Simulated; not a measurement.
**Zr2O: what a guessed cell relaxes into**

Where does this trial cell of Zr2O go when cell and atoms are let free?

Program: an electronic-structure code. Level of theory: DFT PBE, scalar-relativistic, plane waves, PAW. These are calculated values, not measurements.

## (1) The system as given

Symmetry: I4/mcm, No. 140, tetragonal system. The conventional cell has a = 5.369 Å, b = 5.369 Å, c = 6.206 Å, α = 90.00°, β = 90.00°, γ = 90.00°. Zr (site symmetry m2m) is surrounded by 2 O at 2.21 Å. O (site symmetry -42m) is surrounded by 4 Zr at 2.21 Å.

Coordinates:

```
CELL_PARAMETERS angstrom
-2.68432 2.68432 3.10295
2.68432 -2.68432 3.10295
2.68432 2.68432 -3.10295
ATOMIC_POSITIONS crystal
Zr 0.79236 0.29236 0.08472
Zr 0.20764 0.70764 0.91528
Zr 0.29236 0.20764 0.50000
Zr 0.70764 0.79236 0.50000
O 0.75000 0.25000 0.50000
O 0.25000 0.75000 0.50000
```

The cell is invented: random cell by space group and Wyckoff sites (I4/mcm, No. 140). The dimensions are guesses.

## (2) Probe: one point on a coarse mesh

File input.yaml:

```yaml
crystal:
  lattice:
    - [-2.68432289, 2.68432289, 3.10294582]
    - [2.68432289, -2.68432289, 3.10294582]
    - [2.68432289, 2.68432289, -3.10294582]
  atoms:
    - { symbol: Zr, position: [0.79236203, 0.29236203, 0.08472406] }
    - { symbol: Zr, position: [0.20763797, 0.70763797, 0.91527594] }
    - { symbol: Zr, position: [0.29236203, 0.20763797, 0.5] }
    - { symbol: Zr, position: [0.70763797, 0.79236203, 0.5] }
    - { symbol: O, position: [0.75, 0.25, 0.5] }
    - { symbol: O, position: [0.25, 0.75, 0.5] }
basis:
  ecutwfc: 420
kpoints:
  mp_grid: { grid: [4, 4, 4] }
hamiltonian:
  xc: pbe
scf:
  occupations: { method: gaussian, width: 0.1 }
  lower_state_search: "off"
output:
  forces: true
  stress: true
  eigenvalues: true
```

Started as:

```console
dft run input.yaml --threads 1 --pin off --max-ram 2560MiB --backend cpu --events-out ev --progress --plain --runs-dir out
```

Standard output, shortened:

```text
Warning: RAYON_NUM_THREADS=1 ignored (pool sized by the plan → 1); use --threads N
[...]
Pseudopotentials: kind: paw
Pseudopotential: Zr, paw, valence charge 12, recommended cutoff 420 eV (normal), Zr.paw
Pseudopotential: O, paw, valence charge 6, recommended cutoff 420 eV (normal), O.paw
Functional definition: PBE
[...]
Crystal: 6 atoms, lattice volume = 89.434 Å³
Basis set: ecut = 420 eV, 1755 PW (Γ), exchange–correlation on 72×72×72 points (8 copies of the dense FFT grid, shifted against one another)
Bands: 36, of which v1, the nominal top of the filled ones, is band 30 counted from 1 (29 counted from 0)
Symmetry: 16 space group operations
Space group: I4/mcm (ITA 140), of the structure as read, at distance tolerance 4.5e-5 Å
k-points: 13 of 64
[...]
SCF iter   1: F=—  HF=-17868.886935 eV  |F-HF|=—  |Δ(HF+E_count)|=         —  Δρ=1.20e-2  dr2=1.17e-1  ethr=1.77e-3  ⟨swp⟩=4.6  Hψ=1837  notcnv=0
[...]
SCF iter   7: F=-17868.863872 eV  HF=-17868.863872 eV  |F-HF|=1.39e-9  |Δ(HF+E_count)|=   4.38e-8  Δρ=3.60e-6  dr2=8.97e-9  ethr=1.67e-10  ⟨swp⟩=7.4  Hψ=1676  notcnv=0
[...]
SCF converged after 7 iterations
Free energy (F): -17868.863872 eV
[...]
E sigma→0 (E₀):  -17868.855684 eV
Entropy (-TS):   -0.016375 eV (-2.729 meV/atom)
Fermi energy:    17.205851 eV
[...]
--- Forces (eV/Å), atoms counted from 1 ---
  atom   1  Zr    -0.41370825    -0.41370825    -0.00000000
  atom   2  Zr     0.41370825     0.41370825     0.00000000
  atom   3  Zr     0.41370825    -0.41370825    -0.00000000
  atom   4  Zr    -0.41370825     0.41370825     0.00000000
  atom   5  O      0.00000000     0.00000000     0.00000000
  atom   6  O      0.00000000     0.00000000     0.00000000
[...]
--- Stress (GPa, compression-positive) ---
       25.977629       0.000000       0.000000
        0.000000      25.977629      -0.000000
        0.000000      -0.000000       7.134355
  P = ⅓ Tr σ = 19.6965 GPa (196.965 kbar)
--- Band table (eV; the first three rows and the last of 13) ---
[...]
```

Wall time 1.4 s (1 thread of Intel Xeon 6975P-C (Granite Rapids), shared host); peak memory 0.38 GiB.

The probe gives pressure 19.7 GPa, largest force 0.59 eV/Å, gap on this mesh none (metal). A guess like this is first relaxed loosely on the coarse mesh.

## (3) Coarse relaxation

Changes to input.yaml since step 2:

```diff
@@ -25 +25,6 @@
   eigenvalues: true
+relax:
+  adjacent_minimum: "off"
+  f_tol: 0.04
+  max_steps: 70
+  cell: { stress_tol: 0.4 }
```

Started as:

```console
dft run input.yaml --threads 1 --pin off --max-ram 2560MiB --backend cpu --events-out ev --progress --plain --runs-dir out
```

Standard output:

```text
Warning: RAYON_NUM_THREADS=1 ignored (pool sized by the plan → 1); use --threads N
Engine: dft, x86_64-unknown-linux-gnu
[... 4 set-up lines as earlier in the session ...]
  parameter kappa = 0.804
  parameter beta = 0.06672455060314922
  exchange = pbe_x(kappa = kappa, mu = beta*pi^2/3)
  correlation = pbe_c(beta = beta)
Crystal: 6 atoms, lattice volume = 89.434 Å³
Basis set: ecut = 420 eV, 1755 PW (Γ), exchange–correlation on 72×72×72 points (8 copies of the dense FFT grid, shifted against one another)
Bands: 36, of which v1, the nominal top of the filled ones, is band 30 counted from 1 (29 counted from 0)
[... 2 set-up lines as earlier in the session ...]
k-points: 13 of 64
Non-local potential: Zr, projectors of the file, l = 0: 3, l = 1: 2, l = 2: 2, l = 3: 2
Non-local potential: O, projectors of the file, l = 0: 2, l = 1: 2, l = 2: 1
PAW form: soft (Blöchl's): semilocal exchange-correlation on the pseudo side does not see the compensation charge
PAW one-centre angular grid: Zr, 590 points (default); XC on 64 Gauss nodes
PAW one-centre angular grid: O, 110 points (default); XC on 64 Gauss nodes
Initial density: superposition of atomic densities (neutral atoms: chi_scale 0, normalization atom), corrected by the library's trained network
Initial wavefunctions: pseudopotential atomic-orbital guess
Functional: x = pbe(κ = 0.804, μ = 0.2195149727645171), c = pbe(β = 0.06672455060314922)
SCF iter   1: F=—  HF=-17868.886935 eV  |F-HF|=—  |Δ(HF+E_count)|=         —  Δρ=1.20e-2  dr2=1.17e-1  ethr=1.77e-3  ⟨swp⟩=4.6  Hψ=1837  notcnv=0
preconditioner: auto → Resta (q_TF=auto, 2.553 Å⁻¹)  ε∞=8.2  [insulator: Δε(μ)=0.130 eV  Ē_g=7.738 eV  σ=0.100 eV  W_gap=0.55  n_scr=18 (ndim 8)  ℏωp=20.8 eV  f_vac=0.000  D(μ)=2.98/eV (n_scr^D=18)  ε∞_Penn≈8.2]
SCF iter   2: F=—  HF=-17868.870982 eV  |F-HF|=—  |Δ(HF+E_count)|=   1.60e-2  Δρ=6.61e-3  dr2=3.44e-2  ethr=1.96e-4  ⟨swp⟩=1.1  Hψ=573  notcnv=0
SCF iter   3: F=—  HF=-17868.866054 eV  |F-HF|=—  |Δ(HF+E_count)|=   4.93e-3  Δρ=3.79e-3  dr2=1.06e-2  ethr=5.74e-5  ⟨swp⟩=2.0  Hψ=630  notcnv=0
SCF iter   4: F=—  HF=-17868.863882 eV  |F-HF|=—  |Δ(HF+E_count)|=   2.17e-3  Δρ=5.68e-4  dr2=1.91e-4  ethr=1.77e-5  ⟨swp⟩=2.0  Hψ=613  notcnv=0  defer=1
SCF iter   5: F=—  HF=-17868.863876 eV  |F-HF|=—  |Δ(HF+E_count)|=   6.69e-6  Δρ=8.38e-5  dr2=4.34e-6  ethr=3.18e-7  ⟨swp⟩=3.0  Hψ=863  notcnv=0  defer=1
SCF iter   6: F=—  HF=-17868.863872 eV  |F-HF|=—  |Δ(HF+E_count)|=   3.89e-6  Δρ=1.91e-5  dr2=2.70e-7  ethr=7.23e-9  ⟨swp⟩=1.8  Hψ=486  notcnv=0  defer=1
SCF iter   7: F=-17868.863872 eV  HF=-17868.863872 eV  |F-HF|=1.31e-9  |Δ(HF+E_count)|=   4.35e-8  Δρ=3.63e-6  dr2=9.28e-9  ethr=1.67e-10  ⟨swp⟩=7.4  Hψ=1680  notcnv=0
SCF 1 converged in 7 iterations: F = -17868.863872 eV  dr2 = 9.28e-9
relax step   1: F+E_penalty+E_count = -17868.86387169 eV  Δ(F+E_penalty+E_count) = +0.000e0 eV  max|allowed force component| = 4.137e-1 eV/Å  Δτ_max = 0.0000 Å  P = +19.697 GPa  Ω = 89.434 Å³  (7 SCF iters, dr2 threshold 1.00e-7 eV, accepted)
Crystal: 6 atoms, lattice volume = 98.430 Å³
Basis set: ecut = 420 eV, 1947 PW (Γ), exchange–correlation on 72×72×72 points (8 copies of the dense FFT grid, shifted against one another)
Initial density: handed on by an earlier stage of this run
Initial wavefunctions: those handed on with the density
iter 1 solved again at ethr=6.90e-4 eV; its pass at ethr=3.10e-3 eV (dr2=4.14e-1 eV) is discarded
SCF iter   1: F=—  HF=-17869.841938 eV  |F-HF|=—  |Δ(HF+E_count)|=         —  Δρ=1.59e-2  dr2=4.23e-1  ethr=6.90e-4  ⟨swp⟩=1.0  Hψ=2286  notcnv=0
preconditioner: auto → Resta (q_TF=auto, 2.512 Å⁻¹)  ε∞=13.8  [insulator: Δε(μ)=0.185 eV  Ē_g=5.128 eV  σ=0.100 eV  W_gap=0.75  n_scr=18 (ndim 8)  ℏωp=18.3 eV  f_vac=0.000  D(μ)=2.84/eV (n_scr^D=18)  ε∞_Penn≈13.8]
SCF iter   2: F=—  HF=-17869.754766 eV  |F-HF|=—  |Δ(HF+E_count)|=   8.72e-2  Δρ=9.31e-3  dr2=1.26e-1  ethr=6.90e-4  ⟨swp⟩=2.1  Hψ=623  notcnv=0
SCF iter   3: F=—  HF=-17869.725770 eV  |F-HF|=—  |Δ(HF+E_count)|=   2.90e-2  Δρ=6.69e-3  dr2=4.48e-2  ethr=2.09e-4  ⟨swp⟩=2.0  Hψ=761  notcnv=0  defer=1
SCF iter   4: F=—  HF=-17869.716155 eV  |F-HF|=—  |Δ(HF+E_count)|=   9.61e-3  Δρ=1.09e-3  dr2=7.58e-4  ethr=7.47e-5  ⟨swp⟩=2.0  Hψ=625  notcnv=0  defer=1
SCF iter   5: F=—  HF=-17869.716172 eV  |F-HF|=—  |Δ(HF+E_count)|=   1.64e-5  Δρ=1.55e-4  dr2=1.76e-5  ethr=1.26e-6  ⟨swp⟩=3.0  Hψ=851  notcnv=0  defer=1
SCF iter   6: F=—  HF=-17869.716174 eV  |F-HF|=—  |Δ(HF+E_count)|=   2.28e-6  Δρ=3.81e-5  dr2=1.14e-6  ethr=2.94e-8  ⟨swp⟩=2.7  Hψ=752  notcnv=0  defer=1
SCF iter   7: F=-17869.716174 eV  HF=-17869.716174 eV  |F-HF|=1.40e-8  |Δ(HF+E_count)|=   2.74e-7  Δρ=6.52e-6  dr2=2.63e-8  ethr=1.00e-9  ⟨swp⟩=7.5  Hψ=1733  notcnv=0
SCF 2 converged in 7 iterations: F = -17869.716174 eV  dr2 = 2.63e-8
relax step   2: F+E_penalty+E_count = -17869.71617433 eV  Δ(F+E_penalty+E_count) = -8.523e-1 eV  max|allowed force component| = 9.478e-2 eV/Å  Δτ_max = 0.0042 Å  P = +3.214 GPa  Ω = 98.430 Å³  energy of the carried Pulay correction = -1.483e-2 eV  (7 SCF iters, dr2 threshold 6.00e-7 eV, accepted)
Crystal: 6 atoms, lattice volume = 98.834 Å³
Basis set: ecut = 420 eV, 1921 PW (Γ), exchange–correlation on 72×72×72 points (8 copies of the dense FFT grid, shifted against one another)
iter 1 solved again at ethr=6.43e-4 eV; its pass at ethr=3.10e-3 eV (dr2=3.86e-1 eV) is discarded
SCF iter   1: F=—  HF=-17870.015852 eV  |F-HF|=—  |Δ(HF+E_count)|=         —  Δρ=1.67e-2  dr2=3.88e-1  ethr=6.43e-4  ⟨swp⟩=1.0  Hψ=2559  notcnv=0
preconditioner: auto → Kerker (q_TF=auto, 2.511 Å⁻¹)  [metal: Δε(μ)=0.034 eV  Ē_g=4.974 eV  σ=0.100 eV  W_gap=0.19  n_scr=18 (ndim 8)  ℏωp=18.3 eV  f_vac=0.000  D(μ)=4.67/eV (n_scr^D=42)]
SCF iter   2: F=—  HF=-17869.941584 eV  |F-HF|=—  |Δ(HF+E_count)|=   7.43e-2  Δρ=9.77e-3  dr2=1.42e-1  ethr=6.43e-4  ⟨swp⟩=1.0  Hψ=468  notcnv=0
SCF iter   3: F=—  HF=-17869.900698 eV  |F-HF|=—  |Δ(HF+E_count)|=   4.09e-2  Δρ=3.69e-3  dr2=1.26e-2  ethr=2.37e-4  ⟨swp⟩=2.0  Hψ=692  notcnv=0
SCF iter   4: F=—  HF=-17869.898390 eV  |F-HF|=—  |Δ(HF+E_count)|=   2.31e-3  Δρ=1.17e-3  dr2=9.30e-4  ethr=2.10e-5  ⟨swp⟩=2.0  Hψ=644  notcnv=0
SCF iter   5: F=—  HF=-17869.898339 eV  |F-HF|=—  |Δ(HF+E_count)|=   5.13e-5  Δρ=1.89e-4  dr2=4.73e-5  ethr=1.55e-6  ⟨swp⟩=2.5  Hψ=830  notcnv=0  defer=1
SCF iter   6: F=—  HF=-17869.898333 eV  |F-HF|=—  |Δ(HF+E_count)|=   6.05e-6  Δρ=4.88e-5  dr2=2.90e-6  ethr=7.88e-8  ⟨swp⟩=2.2  Hψ=645  notcnv=0  defer=1
SCF iter   7: F=-17869.898333 eV  HF=-17869.898333 eV  |F-HF|=2.78e-8  |Δ(HF+E_count)|=   7.70e-8  Δρ=1.01e-5  dr2=1.25e-7  ethr=1.00e-9  ⟨swp⟩=6.8  Hψ=1918  notcnv=0
SCF 3 converged in 7 iterations: F = -17869.898333 eV  dr2 = 1.25e-7
relax step   3: F+E_penalty+E_count = -17869.89833287 eV  Δ(F+E_penalty+E_count) = -1.822e-1 eV  max|allowed force component| = 3.032e-1 eV/Å  Δτ_max = 0.0347 Å  P = +0.560 GPa  Ω = 98.834 Å³  energy of the carried Pulay correction = -1.547e-2 eV  (7 SCF iters, dr2 threshold 6.00e-7 eV, accepted)
[... from here on, the SCF cycles and remarks between the steps are left out ...]
relax step   4: F+E_penalty+E_count = -17870.08556406 eV  Δ(F+E_penalty+E_count) = -1.872e-1 eV  max|allowed force component| = 4.635e-1 eV/Å  Δτ_max = 0.0806 Å  P = -0.736 GPa  Ω = 97.237 Å³  energy of the carried Pulay correction = -1.295e-2 eV  (7 SCF iters, dr2 threshold 6.00e-7 eV, accepted)
relax step   5: F+E_penalty+E_count = -17870.10604962 eV  Δ(F+E_penalty+E_count) = -2.049e-2 eV  max|allowed force component| = 1.901e-1 eV/Å  Δτ_max = 0.1145 Å  P = +0.021 GPa  Ω = 95.173 Å³  energy of the carried Pulay correction = -9.629e-3 eV  (7 SCF iters, dr2 threshold 6.00e-7 eV, accepted)
relax step   6: F+E_penalty+E_count = -17870.42744069 eV  Δ(F+E_penalty+E_count) = -3.214e-1 eV  max|allowed force component| = 1.311e-2 eV/Å  Δτ_max = 0.0832 Å  P = +2.509 GPa  Ω = 92.616 Å³  energy of the carried Pulay correction = -5.414e-3 eV  (7 SCF iters, dr2 threshold 6.00e-7 eV, accepted)
relax step   7: F+E_penalty+E_count = -17870.43871590 eV  Δ(F+E_penalty+E_count) = -1.128e-2 eV  max|allowed force component| = 3.017e-4 eV/Å  Δτ_max = 0.0043 Å  P = -0.502 GPa  Ω = 94.632 Å³  energy of the carried Pulay correction = -8.746e-3 eV  (6 SCF iters, dr2 threshold 6.00e-7 eV, accepted)
relax step   8: F+E_penalty+E_count = -17870.43992815 eV  Δ(F+E_penalty+E_count) = -1.212e-3 eV  max|allowed force component| = 6.068e-5 eV/Å  Δτ_max = 0.0001 Å  P = +0.003 GPa  Ω = 94.281 Å³  energy of the carried Pulay correction = -8.171e-3 eV  (4 SCF iters, dr2 threshold 6.00e-7 eV, accepted)
relax step   9: F+E_penalty+E_count = -17870.47806166 eV  Δ(F+E_penalty+E_count) = -3.813e-2 eV  max|allowed force component| = 6.027e-5 eV/Å  Δτ_max = 0.0000 Å  P = +0.572 GPa  Ω = 94.281 Å³  stress off target by 8.38e-1 GPa  SCF on the basis re-selected at this cell (its energy is not comparable with the rows above)  (6 SCF iters)
relax step  10: F+E_penalty+E_count = -17870.47843346 eV  Δ(F+E_penalty+E_count) = -3.718e-4 eV  max|allowed force component| = 1.775e-5 eV/Å  Δτ_max = 0.0000 Å  P = +0.022 GPa  Ω = 94.690 Å³  energy of the carried Pulay correction = -8.054e-4 eV  (5 SCF iters, dr2 threshold 6.00e-7 eV, accepted)
iter 1 solved again at ethr=1.31e-8 eV; its pass at ethr=3.10e-3 eV (dr2=7.84e-6 eV) is discarded
SCF iter   1: F=—  HF=-17870.479452 eV  |F-HF|=—  |Δ(HF+E_count)|=         —  Δρ=5.60e-5  dr2=3.25e-7  ethr=1.31e-8  ⟨swp⟩=4.5  Hψ=3350  notcnv=0
preconditioner: auto → Kerker (q_TF=auto, 2.529 Å⁻¹)  [metal: Δε(μ)=0.040 eV  Ē_g=5.252 eV  σ=0.100 eV  W_gap=0.21  n_scr=18 (ndim 8)  ℏωp=18.7 eV  f_vac=0.000  D(μ)=4.25/eV (n_scr^D=42)]
SCF iter   2: F=—  HF=-17870.479456 eV  |F-HF|=—  |Δ(HF+E_count)|=   4.19e-6  Δρ=2.75e-5  dr2=7.71e-8  ethr=5.42e-10  ⟨swp⟩=2.0  Hψ=629  notcnv=0
SCF iter   3: F=—  HF=-17870.479458 eV  |F-HF|=—  |Δ(HF+E_count)|=   1.37e-6  Δρ=1.27e-5  dr2=1.60e-8  ethr=1.29e-10  ⟨swp⟩=2.0  Hψ=538  notcnv=0
SCF iter   4: F=-17870.479458 eV  HF=-17870.479458 eV  |F-HF|=2.55e-11  |Δ(HF+E_count)|=   3.45e-7  Δρ=8.01e-7  dr2=1.06e-9  ethr=6.40e-12  ⟨swp⟩=5.3  Hψ=1593  notcnv=0
SCF 11 converged in 4 iterations: F = -17870.479458 eV  dr2 = 1.06e-9
relax step  11: F+E_penalty+E_count = -17870.47945806 eV  Δ(F+E_penalty+E_count) = -1.025e-3 eV  max|allowed force component| = 1.773e-5 eV/Å  Δτ_max = 0.0000 Å  P = +0.028 GPa  Ω = 94.690 Å³  stress off target by 3.56e-2 GPa  SCF on the basis re-selected at this cell (its energy is not comparable with the rows above)  (4 SCF iters)
basis re-selected at this cell: Δ(F+E_penalty+E_count) = -1.025e-3 eV, ΔP = +0.005 GPa vs the last step (what re-selecting the basis moved, of the pressure what is left beyond the Pulay correction that the steps carried, after the strain that the cell walked since its last selection, with what the two solves' SCF thresholds leave and, on support functions, any second-order correction that the steps lacked; it is no measure of the basis error at this ecutwfc). This SCF's stress stands 3.56e-2 GPa from its target on what of the cell is left free (relax.cell.stress_tol is 4.00e-1 GPa) and its largest allowed force component is 1.77e-5 eV/Å (relax.f_tol is 4.00e-2 eV/Å): within both
SCF converged after 4 iterations
Free energy (F): -17870.479458 eV
Harris-Foulkes:  -17870.479458 eV  (|F-HF|=2.55e-11)
Internal energy: -17870.458200 eV  (E = F + TS)
E sigma→0 (E₀):  -17870.468829 eV
Entropy (-TS):   -0.021258 eV (-3.543 meV/atom)
Fermi energy:    15.862272 eV
--- Per-component energies (eV) ---
  E_band       = -263.162114
  E_kinetic    = 1694.567320
  E_local      = -2956.077241  (includes V_loc(G=0)·N_el)
  E_nonlocal   = 423.118845
  E_hartree    = 963.431110
  E_xc         = -797.494209
  E_vxc        = -956.938014  (∫ρ·V_xc dr)
  E_paw        = -12133.891569  (= ΣΔE_a)
  E_vpaw       = -394.699426  (= ΣTr[D̂ρ^β])
  E_aug_tail   = 0.004901  (compensation charges beyond the density's cutoff)
  E_ewald      = -5064.117355
  E_smearing   = -0.021258  (= −TS)
  E_closure    = 0.000000  (closes the sum)
  Σ components = -17870.479458   (vs F -17870.479458, Δ=0.00e0)
--- Forces (eV/Å), atoms counted from 1 ---
  atom   1  Zr    -0.00001773    -0.00001773     0.00000000
  atom   2  Zr     0.00001773     0.00001773     0.00000000
  atom   3  Zr     0.00001773    -0.00001773     0.00000000
  atom   4  Zr    -0.00001773     0.00001773     0.00000000
  atom   5  O      0.00000000     0.00000000     0.00000000
  atom   6  O      0.00000000     0.00000000     0.00000000
  max |Σ_I F_I| component: 3.39e-21 eV/Å
--- Stress (GPa, compression-positive) ---
        0.035629      -0.000000       0.000000
       -0.000000       0.035629       0.000000
        0.000000       0.000000       0.012203
  P = ⅓ Tr σ = 0.0278 GPa (0.278 kbar)
--- Band table (eV; the first three rows and the last of 13) ---
  k-point 0: bands = ["-33.2951", "-32.9828", "-32.9415", "-32.9415", "-11.9703", "-11.9703", "-11.9484", "-11.8408", "-11.8408", "-11.6068", "-10.6821", "-10.6821", "-10.6119", "-10.5543", "-10.3712", "-10.2969", "-4.7328", "-4.3289", "9.4356", "10.2743", "10.2743", "10.3858", "10.3858", "11.2660", "11.4518", "12.0017", "13.2811", "13.3229", "14.6202", "14.8751", "14.8751", "15.8212", "16.3808", "17.7876", "18.3785", "18.3785"]
  k-point 1: bands = ["-33.2492", "-33.0283", "-32.9432", "-32.9428", "-12.0012", "-11.9738", "-11.7694", "-11.7440", "-11.6978", "-11.4194", "-10.9009", "-10.8503", "-10.7564", "-10.5751", "-10.4932", "-10.4048", "-4.4715", "-4.1833", "8.9106", "9.3902", "9.5412", "10.1427", "10.1650", "11.2400", "12.1743", "12.8704", "13.6928", "14.2175", "14.6992", "15.4790", "15.8174", "16.3044", "17.2064", "17.2405", "17.3181", "18.5515"]
  k-point 2: bands = ["-33.1393", "-33.1376", "-32.9449", "-32.9440", "-12.0315", "-11.9773", "-11.6385", "-11.4433", "-11.2802", "-11.2180", "-11.1709", "-11.1298", "-10.9758", "-10.9455", "-10.4909", "-10.4859", "-4.2114", "-4.0335", "8.4787", "8.7453", "8.8612", "10.0203", "10.0424", "11.0471", "13.5684", "13.7949", "14.6562", "14.8260", "15.0805", "15.8868", "16.1910", "16.4505", "17.1849", "17.2717", "17.3589", "17.6607"]
  k-point 12: bands = ["-33.1348", "-33.1348", "-33.0925", "-32.7967", "-12.4369", "-12.2865", "-11.8419", "-11.7681", "-11.5964", "-11.5964", "-10.7021", "-10.5227", "-10.5227", "-10.4835", "-10.4835", "-10.4381", "-3.8169", "-3.7583", "7.4462", "8.5132", "8.5132", "8.6291", "8.6291", "10.6409", "13.8366", "14.1891", "14.1891", "14.4109", "15.6669", "15.6669", "15.7929", "15.9451", "15.9451", "17.7267", "18.2080", "19.4071"]
--- Relaxed structure (9 steps of the walk, 9 accepted, 2 SCFs on fresh bases) ---
  F+E_penalty+E_count = -17870.47945806 eV   max|allowed force component| = 1.773e-5 eV/Å   (the final SCF, on the basis selected at the relaxed cell)
  cell:  # Å, volume = 94.6901 Å³
    - [-2.893089993422797, 2.893089993422797, 2.8282695101004234]
    - [2.893089993422797, -2.893089993422797, 2.8282695101004234]
    - [2.893089993422797, 2.893089993422797, -2.8282695101004234]
  atoms:
    - { symbol: Zr, position: [0.7500008727817866, 0.2500008727817864, 1.7455635730190266e-6] }
    - { symbol: Zr, position: [0.24999912721821352, 0.7499991272182135, 0.999998254436427] }
    - { symbol: Zr, position: [0.25000087278178657, 0.24999912721821352, 0.5000000000000001] }
    - { symbol: Zr, position: [0.7499991272182134, 0.7500008727817866, 0.5] }
    - { symbol: O, position: [0.75, 0.25000000000000006, 0.5] }
    - { symbol: O, position: [0.25000000000000006, 0.75, 0.5] }
```

It took 16 s on 1 thread of Intel Xeon 6975P-C (Granite Rapids), shared host; peak memory 0.4 GiB.

Relaxation path:

```csv
step,energy from step 1 (eV/cell),largest force component (eV/Å),pressure (GPa),volume (Å³)
1,0.0000,0.4137,19.70,89.43
2,-0.8523,0.0948,3.21,98.43
3,-1.0345,0.3032,0.56,98.83
4,-1.2217,0.4635,-0.74,97.24
5,-1.2422,0.1901,0.02,95.17
6,-1.5636,0.0131,2.51,92.62
7,-1.5748,0.0003,-0.50,94.63
8,-1.5761,0.0001,0.00,94.28
9,-1.6142,0.0001,0.57,94.28
10,-1.6146,0.0000,0.02,94.69
11,-1.6156,0.0000,0.03,94.69
```

Step 1 is the start. Steps 9, 11 each repeat the geometry before them on a plane-wave basis chosen anew, so the energy can jump there without any move.

Lengths and angles in the start's conventional setting:

|  | before | after | change |
| --- | --- | --- | --- |
| a (Å) | 5.369 | 5.786 | +7.8 % |
| b (Å) | 5.369 | 5.786 | +7.8 % |
| c (Å) | 6.206 | 5.657 | -8.9 % |
| volume (Å³/atom) | 14.91 | 15.78 | +5.9 % |
| shortest distance (Å) | 2.212 | 2.487 | +12.4 % |
| space group (0.01 Å) | I4/mcm | P4/mmm | changed |

[end of part 1 of 2]
